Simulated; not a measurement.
# In2PN: the cell at several levels of theory, part 2 of 2

The system is In2PN as one 8-atom ordering (Pmn2_1) on the wurtzite lattice, a generated structure that needn't be the ground state.

Plane waves.

**4. All levels compared**

The summary covers parts 1 to 2.

```
 level  a (Å)  b (Å)  c (Å)  volume (Å³/atom)  space group  SCF geometries
   PBE  3.852  6.833  6.279            20.661       Pmn2_1               9
r2SCAN  3.812  6.771  6.219            20.065       Pmn2_1               5
```

In words: The first relaxation changed the volume by +20.2 % from the start. r2SCAN gives the smallest cell and PBE the largest; they differ by 3.0 % in volume, a mean of 1.0 % in length.

Wall times with 8 atoms in the input: PBE relaxation, 15 s; r2SCAN relaxation, 18 s. They ran on 4 threads of AMD EPYC 9R45 (Zen 5). This isn't a like-for-like benchmark. The hosts were shared, and the program was a development build.
